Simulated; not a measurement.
# Te6O: a trial structure relaxed

The task: take a trial cell of Te6O to zero force and stress.

Computed with an electronic-structure code (DFT PBE, scalar-relativistic, plane waves, PAW, unless a step's input says otherwise).

## 1. The system as given

The structure is cubic, space group Pm-3m (No. 221). The conventional cell has a = 7.069 Å, b = 7.069 Å, c = 7.069 Å, α = 90.00°, β = 90.00°, γ = 90.00°. Te (site symmetry 4mm) has 1 Te at 1.73 Å as nearest neighbours.

As a file:

```
Te O
1.0
     7.06948    0.00000    0.00000
     0.00000    7.06948    0.00000
     0.00000    0.00000    7.06948
Te O
6 1
Direct
  0.37781 0.00000 0.00000
  0.62219 0.00000 0.00000
  0.00000 0.37781 0.00000
  0.00000 0.62219 0.00000
  0.00000 0.00000 0.37781
  0.00000 0.00000 0.62219
  0.50000 0.50000 0.50000
```

Recipe of the guess: random cell by space group and Wyckoff sites (Pm-3m, No. 221). The dimensions are guesses.

## 2. A first look at the guess

Input file input.yaml:

```yaml
crystal:
  lattice:
    - [7.06947915, 0.0, 0.0]
    - [0.0, 7.06947915, 0.0]
    - [0.0, 0.0, 7.06947915]
  atoms:
    - { symbol: Te, position: [0.3778137, 0.0, 0.0] }
    - { symbol: Te, position: [0.6221863, 0.0, 0.0] }
    - { symbol: Te, position: [0.0, 0.3778137, 0.0] }
    - { symbol: Te, position: [0.0, 0.6221863, 0.0] }
    - { symbol: Te, position: [0.0, 0.0, 0.3778137] }
    - { symbol: Te, position: [0.0, 0.0, 0.6221863] }
    - { symbol: O, position: [0.5, 0.5, 0.5] }
basis:
  ecutwfc: 420
kpoints:
  mp_grid: { grid: [4, 4, 4] }
hamiltonian:
  xc: pbe
scf:
  occupations: { method: gaussian, width: 0.1 }
  lower_state_search: "off"
output:
  forces: true
  stress: true
  eigenvalues: true
```

On the command line:

```sh
> dft run input.yaml --threads 1 --pin off --max-ram 2048MiB --backend cpu --events-out ev --progress --plain --runs-dir out
```

The log of the run, shortened:

```text
Warning: RAYON_NUM_THREADS=1 ignored (pool sized by the plan → 1); use --threads N
[...]
Pseudopotentials: kind: paw
Pseudopotential: Te, paw, valence charge 16, recommended cutoff 420 eV (normal), Te.paw
Pseudopotential: O, paw, valence charge 6, recommended cutoff 420 eV (normal), O.paw
Functional definition: PBE
[...]
Crystal: 7 atoms, lattice volume = 353.315 Å³
Basis set: ecut = 420 eV, 6931 PW (Γ), exchange–correlation on 96×96×96 points (8 copies of the dense FFT grid, shifted against one another)
Bands: 62, of which v1, the nominal top of the filled ones, is band 51 counted from 1 (50 counted from 0)
Symmetry: 48 space group operations
Space group: Pm-3m (ITA 221), of the structure as read, at distance tolerance 7.1e-5 Å
k-points: 10 of 64
[...]
SCF iter   1: F=—  HF=-42390.866733 eV  |F-HF|=—  |Δ(HF+E_count)|=         —  Δρ=6.53e-2  dr2=2.97e1  ethr=1.77e-3  ⟨swp⟩=8.9  Hψ=3229  notcnv=0  defer=10
[...]
SCF iter  19: F=-42383.372560 eV  HF=-42383.372560 eV  |F-HF|=3.06e-10  |Δ(HF+E_count)|=   3.25e-8  Δρ=5.21e-7  dr2=1.00e-9  ethr=9.80e-11  ⟨swp⟩=14.1  Hψ=2881  notcnv=0
[...]
SCF converged after 19 iterations
Free energy (F): -42383.372560 eV
[...]
E sigma→0 (E₀):  -42383.294915 eV
Entropy (-TS):   -0.155290 eV (-22.184 meV/atom)
Fermi energy:    3.706312 eV
[...]
--- Forces (eV/Å), atoms counted from 1 ---
  atom   1  Te   -71.80601494    -0.00000000    -0.00000000
  atom   2  Te    71.80601494     0.00000000     0.00000000
  atom   3  Te     0.00000000   -71.80601494    -0.00000000
  atom   4  Te    -0.00000000    71.80601494     0.00000000
  atom   5  Te     0.00000000     0.00000000   -71.80601494
  atom   6  Te     0.00000000    -0.00000000    71.80601494
  atom   7  O      0.00000000     0.00000000    -0.00000000
[...]
--- Stress (GPa, compression-positive) ---
       55.472844       0.000000       0.000000
       -0.000000      55.472844       0.000000
        0.000000       0.000000      55.472844
  P = ⅓ Tr σ = 55.4728 GPa (554.728 kbar)
--- Band table (eV; the first three rows and the last of 10) ---
[...]
```

Run time: 17 s. Hardware: 1 thread of Intel Xeon Platinum 8488C (Sapphire Rapids), shared host; peak memory 0.7 GiB.

The probe gives pressure 55.5 GPa, largest force 71.81 eV/Å, gap on this mesh none (metal). A guess like this is first relaxed loosely on the coarse mesh.

## 3. Coarse relaxation

input.yaml, as its differences from that of step 2:

```diff
@@ -26 +26,6 @@
   eigenvalues: true
+relax:
+  adjacent_minimum: "off"
+  f_tol: 0.04
+  max_steps: 70
+  cell: { stress_tol: 0.4 }
```

On the command line:

```sh
> dft run input.yaml --threads 1 --pin off --max-ram 2048MiB --backend cpu --events-out ev --progress --plain --runs-dir out
```

The log of the run:

```text
Warning: RAYON_NUM_THREADS=1 ignored (pool sized by the plan → 1); use --threads N
Engine: dft, x86_64-unknown-linux-gnu
Pseudopotentials: kind: paw
Pseudopotential: Te, paw, valence charge 16, recommended cutoff 420 eV (normal), Te.paw
Pseudopotential: O, paw, valence charge 6, recommended cutoff 420 eV (normal), O.paw
Functional definition: PBE
  parameter kappa = 0.804
  parameter beta = 0.06672455060314922
  exchange = pbe_x(kappa = kappa, mu = beta*pi^2/3)
  correlation = pbe_c(beta = beta)
Crystal: 7 atoms, lattice volume = 353.315 Å³
Basis set: ecut = 420 eV, 6931 PW (Γ), exchange–correlation on 96×96×96 points (8 copies of the dense FFT grid, shifted against one another)
Bands: 62, of which v1, the nominal top of the filled ones, is band 51 counted from 1 (50 counted from 0)
Symmetry: 48 space group operations
Space group: Pm-3m (ITA 221), of the structure as read, at distance tolerance 7.1e-5 Å
k-points: 10 of 64
Non-local potential: Te, projectors of the file, l = 0: 2, l = 1: 2, l = 2: 2, l = 3: 2
Non-local potential: O, projectors of the file, l = 0: 2, l = 1: 2, l = 2: 1
PAW form: soft (Blöchl's): semilocal exchange-correlation on the pseudo side does not see the compensation charge
PAW one-centre angular grid: Te, 590 points (default); XC on 64 Gauss nodes
PAW one-centre angular grid: O, 110 points (default); XC on 64 Gauss nodes
Initial density: superposition of atomic densities (neutral atoms: chi_scale 0, normalization atom), corrected by the library's trained network
Initial wavefunctions: pseudopotential atomic-orbital guess
Functional: x = pbe(κ = 0.804, μ = 0.2195149727645171), c = pbe(β = 0.06672455060314922)
SCF iter   1: F=—  HF=-42390.866733 eV  |F-HF|=—  |Δ(HF+E_count)|=         —  Δρ=6.53e-2  dr2=2.97e1  ethr=1.77e-3  ⟨swp⟩=8.9  Hψ=3229  notcnv=0  defer=10
preconditioner: auto → LDOS  [metal: Δε(μ)=0.012 eV  Ē_g=7.992 eV  σ=0.100 eV  W_gap=0.07  n_scr=80 (ndim 8)  ℏωp=11.5 eV  f_vac=0.357  D(μ)=7.80/eV (n_scr^D=56)  β→1.0]
SCF iter   2: F=—  HF=-42518.028222 eV  |F-HF|=—  |Δ(HF+E_count)|=    1.27e2  Δρ=2.72e-1  dr2=5.44e2  ethr=1.77e-3  ⟨swp⟩=7.0  Hψ=1711  notcnv=0  defer=31  recentre
preconditioner: auto → Resta (q_TF=auto, 2.218 Å⁻¹)  ε∞=2.5  [insulator: Δε(μ)=1.031 eV  Ē_g=9.605 eV  σ=0.100 eV  W_gap=1.00  n_scr=80 (ndim 8)  ℏωp=11.9 eV  f_vac=0.421  D(μ)=0.00/eV (n_scr^D=0)  ε∞_Penn≈2.5  vacuum switching on, ρ_ref=6.7e-3 e/Å³  β→0.5]
SCF iter   3: F=—  HF=-42383.910962 eV  |F-HF|=—  |Δ(HF+E_count)|=    1.34e2  Δρ=6.65e-2  dr2=2.60e1  ethr=1.77e-3  ⟨swp⟩=4.2  Hψ=1214  notcnv=0  defer=61
SCF iter   4: F=—  HF=-42386.135548 eV  |F-HF|=—  |Δ(HF+E_count)|=    2.22e0  Δρ=4.75e-2  dr2=1.81e1  ethr=1.77e-3  ⟨swp⟩=4.0  Hψ=1073  notcnv=0  defer=34
SCF iter   5: F=—  HF=-42383.725915 eV  |F-HF|=—  |Δ(HF+E_count)|=    2.41e0  Δρ=3.02e-2  dr2=9.77e0  ethr=1.77e-3  ⟨swp⟩=2.4  Hψ=985  notcnv=0  defer=35
SCF iter   6: F=—  HF=-42388.017155 eV  |F-HF|=—  |Δ(HF+E_count)|=    4.29e0  Δρ=1.46e-1  dr2=1.74e2  ethr=1.77e-3  ⟨swp⟩=3.1  Hψ=1022  notcnv=0  defer=29  recentre
SCF iter   7: F=—  HF=-42383.840918 eV  |F-HF|=—  |Δ(HF+E_count)|=    4.18e0  Δρ=3.47e-2  dr2=1.09e1  ethr=1.77e-3  ⟨swp⟩=3.2  Hψ=954  notcnv=0  defer=25
SCF iter   8: F=—  HF=-42383.558224 eV  |F-HF|=—  |Δ(HF+E_count)|=   2.83e-1  Δρ=3.26e-2  dr2=9.45e0  ethr=1.77e-3  ⟨swp⟩=1.0  Hψ=692  notcnv=0  defer=24
SCF iter   9: F=—  HF=-42383.391234 eV  |F-HF|=—  |Δ(HF+E_count)|=   1.67e-1  Δρ=1.39e-2  dr2=1.76e0  ethr=1.77e-3  ⟨swp⟩=1.0  Hψ=619  notcnv=0  defer=24
SCF iter  10: F=—  HF=-42383.375136 eV  |F-HF|=—  |Δ(HF+E_count)|=   1.61e-2  Δρ=5.02e-3  dr2=2.38e-1  ethr=1.73e-3  ⟨swp⟩=1.0  Hψ=692  notcnv=0  defer=24
SCF iter  11: F=—  HF=-42383.391406 eV  |F-HF|=—  |Δ(HF+E_count)|=   1.63e-2  Δρ=1.52e-2  dr2=1.93e0  ethr=2.33e-4  ⟨swp⟩=1.0  Hψ=591  notcnv=0  defer=28  recentre
SCF iter  12: F=—  HF=-42383.378424 eV  |F-HF|=—  |Δ(HF+E_count)|=   1.30e-2  Δρ=9.47e-3  dr2=7.32e-1  ethr=2.33e-4  ⟨swp⟩=1.0  Hψ=591  notcnv=0  defer=28
SCF iter  13: F=—  HF=-42383.375358 eV  |F-HF|=—  |Δ(HF+E_count)|=   3.07e-3  Δρ=6.17e-3  dr2=3.04e-1  ethr=2.33e-4  ⟨swp⟩=1.0  Hψ=631  notcnv=0  defer=28
SCF iter  14: F=—  HF=-42383.373126 eV  |F-HF|=—  |Δ(HF+E_count)|=   2.23e-3  Δρ=2.55e-3  dr2=5.19e-2  ethr=2.33e-4  ⟨swp⟩=1.0  Hψ=680  notcnv=0  defer=28
SCF iter  15: F=—  HF=-42383.372690 eV  |F-HF|=—  |Δ(HF+E_count)|=   4.36e-4  Δρ=3.16e-4  dr2=6.94e-4  ethr=5.09e-5  ⟨swp⟩=1.0  Hψ=591  notcnv=0  defer=28
SCF iter  16: F=—  HF=-42383.372698 eV  |F-HF|=—  |Δ(HF+E_count)|=   8.31e-6  Δρ=4.49e-4  dr2=1.64e-3  ethr=6.80e-7  ⟨swp⟩=1.0  Hψ=591  notcnv=0  defer=28
SCF iter  17: F=—  HF=-42383.372681 eV  |F-HF|=—  |Δ(HF+E_count)|=   1.74e-5  Δρ=6.82e-5  dr2=3.75e-5  ethr=6.80e-7  ⟨swp⟩=1.0  Hψ=591  notcnv=0  defer=28
SCF iter  18: F=—  HF=-42383.372560 eV  |F-HF|=—  |Δ(HF+E_count)|=   1.21e-4  Δρ=4.50e-6  dr2=1.41e-7  ethr=3.68e-8  ⟨swp⟩=1.0  Hψ=591  notcnv=0  defer=28
SCF iter  19: F=—  HF=-42383.372560 eV  |F-HF|=—  |Δ(HF+E_count)|=   4.63e-9  Δρ=4.99e-6  dr2=2.05e-7  ethr=9.80e-11  ⟨swp⟩=14.5  Hψ=2764  notcnv=0
SCF iter  20: F=-42383.372560 eV  HF=-42383.372560 eV  |F-HF|=8.40e-9  |Δ(HF+E_count)|=   1.67e-9  Δρ=1.02e-6  dr2=8.82e-9  ethr=9.80e-11  ⟨swp⟩=3.0  Hψ=1511  notcnv=0
SCF 1 converged in 20 iterations: F = -42383.372560 eV  dr2 = 8.82e-9
relax step   1: F+E_penalty+E_count = -42383.37255985 eV  Δ(F+E_penalty+E_count) = +0.000e0 eV  max|allowed force component| = 7.181e1 eV/Å  Δτ_max = 0.0000 Å  P = +55.473 GPa  Ω = 353.315 Å³  (20 SCF iters, dr2 threshold 1.00e-7 eV, accepted)
[... from here on, the SCF cycles and remarks between the steps are left out ...]
relax step   2: F+E_penalty+E_count = -42429.89209634 eV  Δ(F+E_penalty+E_count) = -4.652e1 eV  max|allowed force component| = 1.577e1 eV/Å  Δτ_max = 0.1950 Å  P = +15.540 GPa  Ω = 360.314 Å³  energy of the carried Pulay correction = -3.649e-3 eV  (17 SCF iters, dr2 threshold 7.00e-7 eV, accepted)
relax step   3: F+E_penalty+E_count = -42434.86871677 eV  Δ(F+E_penalty+E_count) = -4.977e0 eV  max|allowed force component| = 8.285e0 eV/Å  Δτ_max = 0.0185 Å  P = +6.636 GPa  Ω = 415.697 Å³  energy of the carried Pulay correction = -3.019e-2 eV  (10 SCF iters, dr2 threshold 7.00e-7 eV, accepted)
relax step   4: F+E_penalty+E_count = -42437.65656188 eV  Δ(F+E_penalty+E_count) = -2.788e0 eV  max|allowed force component| = 3.291e0 eV/Å  Δτ_max = 0.0843 Å  P = +2.630 GPa  Ω = 410.723 Å³  energy of the carried Pulay correction = -2.796e-2 eV  (9 SCF iters, dr2 threshold 7.00e-7 eV, accepted)
relax step   5: F+E_penalty+E_count = -42438.61904192 eV  Δ(F+E_penalty+E_count) = -9.625e-1 eV  max|allowed force component| = 4.052e-1 eV/Å  Δτ_max = 0.1707 Å  P = +1.416 GPa  Ω = 381.059 Å³  energy of the carried Pulay correction = -1.406e-2 eV  (10 SCF iters, dr2 threshold 7.00e-7 eV, accepted)
relax step   6: F+E_penalty+E_count = -42438.73168373 eV  Δ(F+E_penalty+E_count) = -1.126e-1 eV  max|allowed force component| = 2.776e-1 eV/Å  Δτ_max = 0.0120 Å  P = +0.208 GPa  Ω = 400.911 Å³  energy of the carried Pulay correction = -2.348e-2 eV  (6 SCF iters, dr2 threshold 7.00e-7 eV, accepted)
relax step   7: F+E_penalty+E_count = -42438.74903915 eV  Δ(F+E_penalty+E_count) = -1.736e-2 eV  max|allowed force component| = 1.460e-1 eV/Å  Δτ_max = 0.0127 Å  P = -0.018 GPa  Ω = 406.108 Å³  energy of the carried Pulay correction = -2.587e-2 eV  (6 SCF iters, dr2 threshold 7.00e-7 eV, accepted)
relax step   8: F+E_penalty+E_count = -42438.75430701 eV  Δ(F+E_penalty+E_count) = -5.268e-3 eV  max|allowed force component| = 1.663e-2 eV/Å  Δτ_max = 0.0131 Å  P = +0.042 GPa  Ω = 406.457 Å³  energy of the carried Pulay correction = -2.603e-2 eV  (6 SCF iters, dr2 threshold 7.00e-7 eV, accepted)
relax step   9: F+E_penalty+E_count = -42438.78148532 eV  Δ(F+E_penalty+E_count) = -2.718e-2 eV  max|allowed force component| = 1.652e-2 eV/Å  Δτ_max = 0.0000 Å  P = +0.093 GPa  Ω = 406.457 Å³  stress off target by 9.31e-2 GPa  SCF on the basis re-selected at this cell (its energy is not comparable with the rows above)  (7 SCF iters)
basis re-selected at this cell: Δ(F+E_penalty+E_count) = -2.718e-2 eV, ΔP = +0.051 GPa vs the last step (what re-selecting the basis moved, of the pressure what is left beyond the Pulay correction that the steps carried, after the strain that the cell walked since its last selection, with what the two solves' SCF thresholds leave and, on support functions, any second-order correction that the steps lacked; it is no measure of the basis error at this ecutwfc). The dense FFT grid was sized anew with the basis: this SCF ran on 50×50×50 points, the steps before it on 48×48×48, so part of this shift can come from that change (see relax.cell in the input reference). This SCF's stress stands 9.31e-2 GPa from its target on what of the cell is left free (relax.cell.stress_tol is 4.00e-1 GPa) and its largest allowed force component is 1.65e-2 eV/Å (relax.f_tol is 4.00e-2 eV/Å): within both
SCF converged after 7 iterations
Free energy (F): -42438.781485 eV
Harris-Foulkes:  -42438.781485 eV  (|F-HF|=1.46e-11)
Internal energy: -42438.624357 eV  (E = F + TS)
E sigma→0 (E₀):  -42438.702921 eV
Entropy (-TS):   -0.157128 eV (-22.447 meV/atom)
Fermi energy:    1.514118 eV
--- Per-component energies (eV) ---
  E_band       = -2286.052573
  E_kinetic    = 1243.559380
  E_local      = -15088.465447  (includes V_loc(G=0)·N_el)
  E_nonlocal   = -1813.469810
  E_hartree    = 8194.049858
  E_xc         = -810.732743
  E_vxc        = -706.280662  (∫ρ·V_xc dr)
  E_paw        = -28127.860952  (= ΣΔE_a)
  E_vpaw       = -2309.492746  (= ΣTr[D̂ρ^β])
  E_aug_tail   = 0.001046  (compensation charges beyond the density's cutoff)
  E_ewald      = -6035.705690
  E_smearing   = -0.157128  (= −TS)
  E_closure    = 0.000000  (closes the sum)
  Σ components = -42438.781485   (vs F -42438.781485, Δ=0.00e0)
--- Forces (eV/Å), atoms counted from 1 ---
  atom   1  Te    -0.01652053    -0.00000000    -0.00000000
  atom   2  Te     0.01652053     0.00000000     0.00000000
  atom   3  Te    -0.00000000    -0.01652053    -0.00000000
  atom   4  Te     0.00000000     0.01652053     0.00000000
  atom   5  Te     0.00000000     0.00000000    -0.01652053
  atom   6  Te    -0.00000000    -0.00000000     0.01652053
  atom   7  O      0.00000000     0.00000000     0.00000000
  max |Σ_I F_I| component: 1.04e-17 eV/Å
--- Stress (GPa, compression-positive) ---
        0.093100       0.000000      -0.000000
        0.000000       0.093100      -0.000000
       -0.000000      -0.000000       0.093100
  P = ⅓ Tr σ = 0.0931 GPa (0.931 kbar)
--- Band table (eV; the first three rows and the last of 10) ---
  k-point 0: bands = ["-35.7050", "-35.6895", "-35.6895", "-35.5893", "-35.5893", "-35.5893", "-35.5838", "-35.5838", "-35.5838", "-35.5497", "-35.5497", "-35.5497", "-35.5250", "-35.5250", "-35.5250", "-35.5200", "-35.5200", "-35.5200", "-35.4678", "-35.4678", "-35.4657", "-35.4650", "-35.4650", "-35.4650", "-35.4576", "-35.4576", "-35.4571", "-35.4571", "-35.4571", "-35.4526", "-13.2435", "-11.4244", "-9.9968", "-9.9968", "-8.4845", "-8.4845", "-8.4845", "-4.6135", "-0.8874", "-0.8874", "-0.8874", "-0.8824", "-0.8824", "-0.8824", "-0.2944", "-0.2944", "-0.2944", "-0.1678", "-0.1678", "1.4695", "1.4695", "1.4695", "3.3494", "3.3494", "3.3494", "3.3585", "3.3585", "3.3585", "5.0290", "6.6925", "6.6925", "7.5988"]
[... 3 lines left out ...]
--- Relaxed structure (8 steps of the walk, 8 accepted, 1 SCFs on fresh bases) ---
  F+E_penalty+E_count = -42438.78148532 eV   max|allowed force component| = 1.652e-2 eV/Å   (the final SCF, on the basis selected at the relaxed cell)
  cell:  # Å, volume = 406.4568 Å³
    - [7.407496500049518, 1.1638334468621304e-33, 6.339519400274652e-34]
    - [1.1638334468621304e-33, 7.407496500049518, 5.135813185032629e-34]
    - [1.147533258530728e-33, 5.135813185032629e-34, 7.407496500049518]
  atoms:
    - { symbol: Te, position: [0.3168889407453364, 1.1217466369654161e-18, 6.660370656980718e-19] }
    - { symbol: Te, position: [0.6831110592546635, 1.1217466369653601e-18, 6.66037065698074e-19] }
    - { symbol: Te, position: [-5.012805283938445e-18, 0.3168889407453364, 6.660370656981561e-19] }
    - { symbol: Te, position: [-5.012805283938392e-18, 0.6831110592546635, 6.660370656980805e-19] }
    - { symbol: Te, position: [-5.012805283938378e-18, 1.121746636965171e-18, 0.3168889407453364] }
    - { symbol: Te, position: [-5.0128052839383224e-18, 1.1217466369652274e-18, 0.6831110592546635] }
    - { symbol: O, position: [0.5, 0.5, 0.5] }
```

It took 2.3 min on 1 thread of Intel Xeon Platinum 8488C (Sapphire Rapids), shared host; peak memory 0.76 GiB.

The steps of the relaxation:

```
step  E - E(step 1) (eV/cell)  largest force component (eV/Å)  pressure (GPa)  volume (Å³)
   1                   0.0000                         71.8060           55.47       353.32
   2                 -46.5195                         15.7746           15.54       360.31
   3                 -51.4962                          8.2848            6.64       415.70
   4                 -54.2840                          3.2909            2.63       410.72
   5                 -55.2465                          0.4052            1.42       381.06
   6                 -55.3591                          0.2776            0.21       400.91
   7                 -55.3765                          0.1460           -0.02       406.11
   8                 -55.3817                          0.0166            0.04       406.46
   9                 -55.4089                          0.0165            0.09       406.46
```

Step 1 is the start. Step 9 repeats the geometry before it on a plane-wave basis chosen anew for that cell, so its energy need not be comparable with the rows above.

|  | before | after | change |
| --- | --- | --- | --- |
| a (Å) | 7.069 | 7.407 | +4.8 % |
| b (Å) | 7.069 | 7.407 | +4.8 % |
| c (Å) | 7.069 | 7.407 | +4.8 % |
| volume (Å³/atom) | 50.47 | 58.07 | +15.0 % |
| shortest distance (Å) | 1.728 | 2.713 | +57.0 % |
| space group (0.01 Å) | Pm-3m | Pm-3m | same |

Forces and stress were held to the start's 48 operations: a distortion of lower symmetry was not tested.

[end of part 1 of 2]
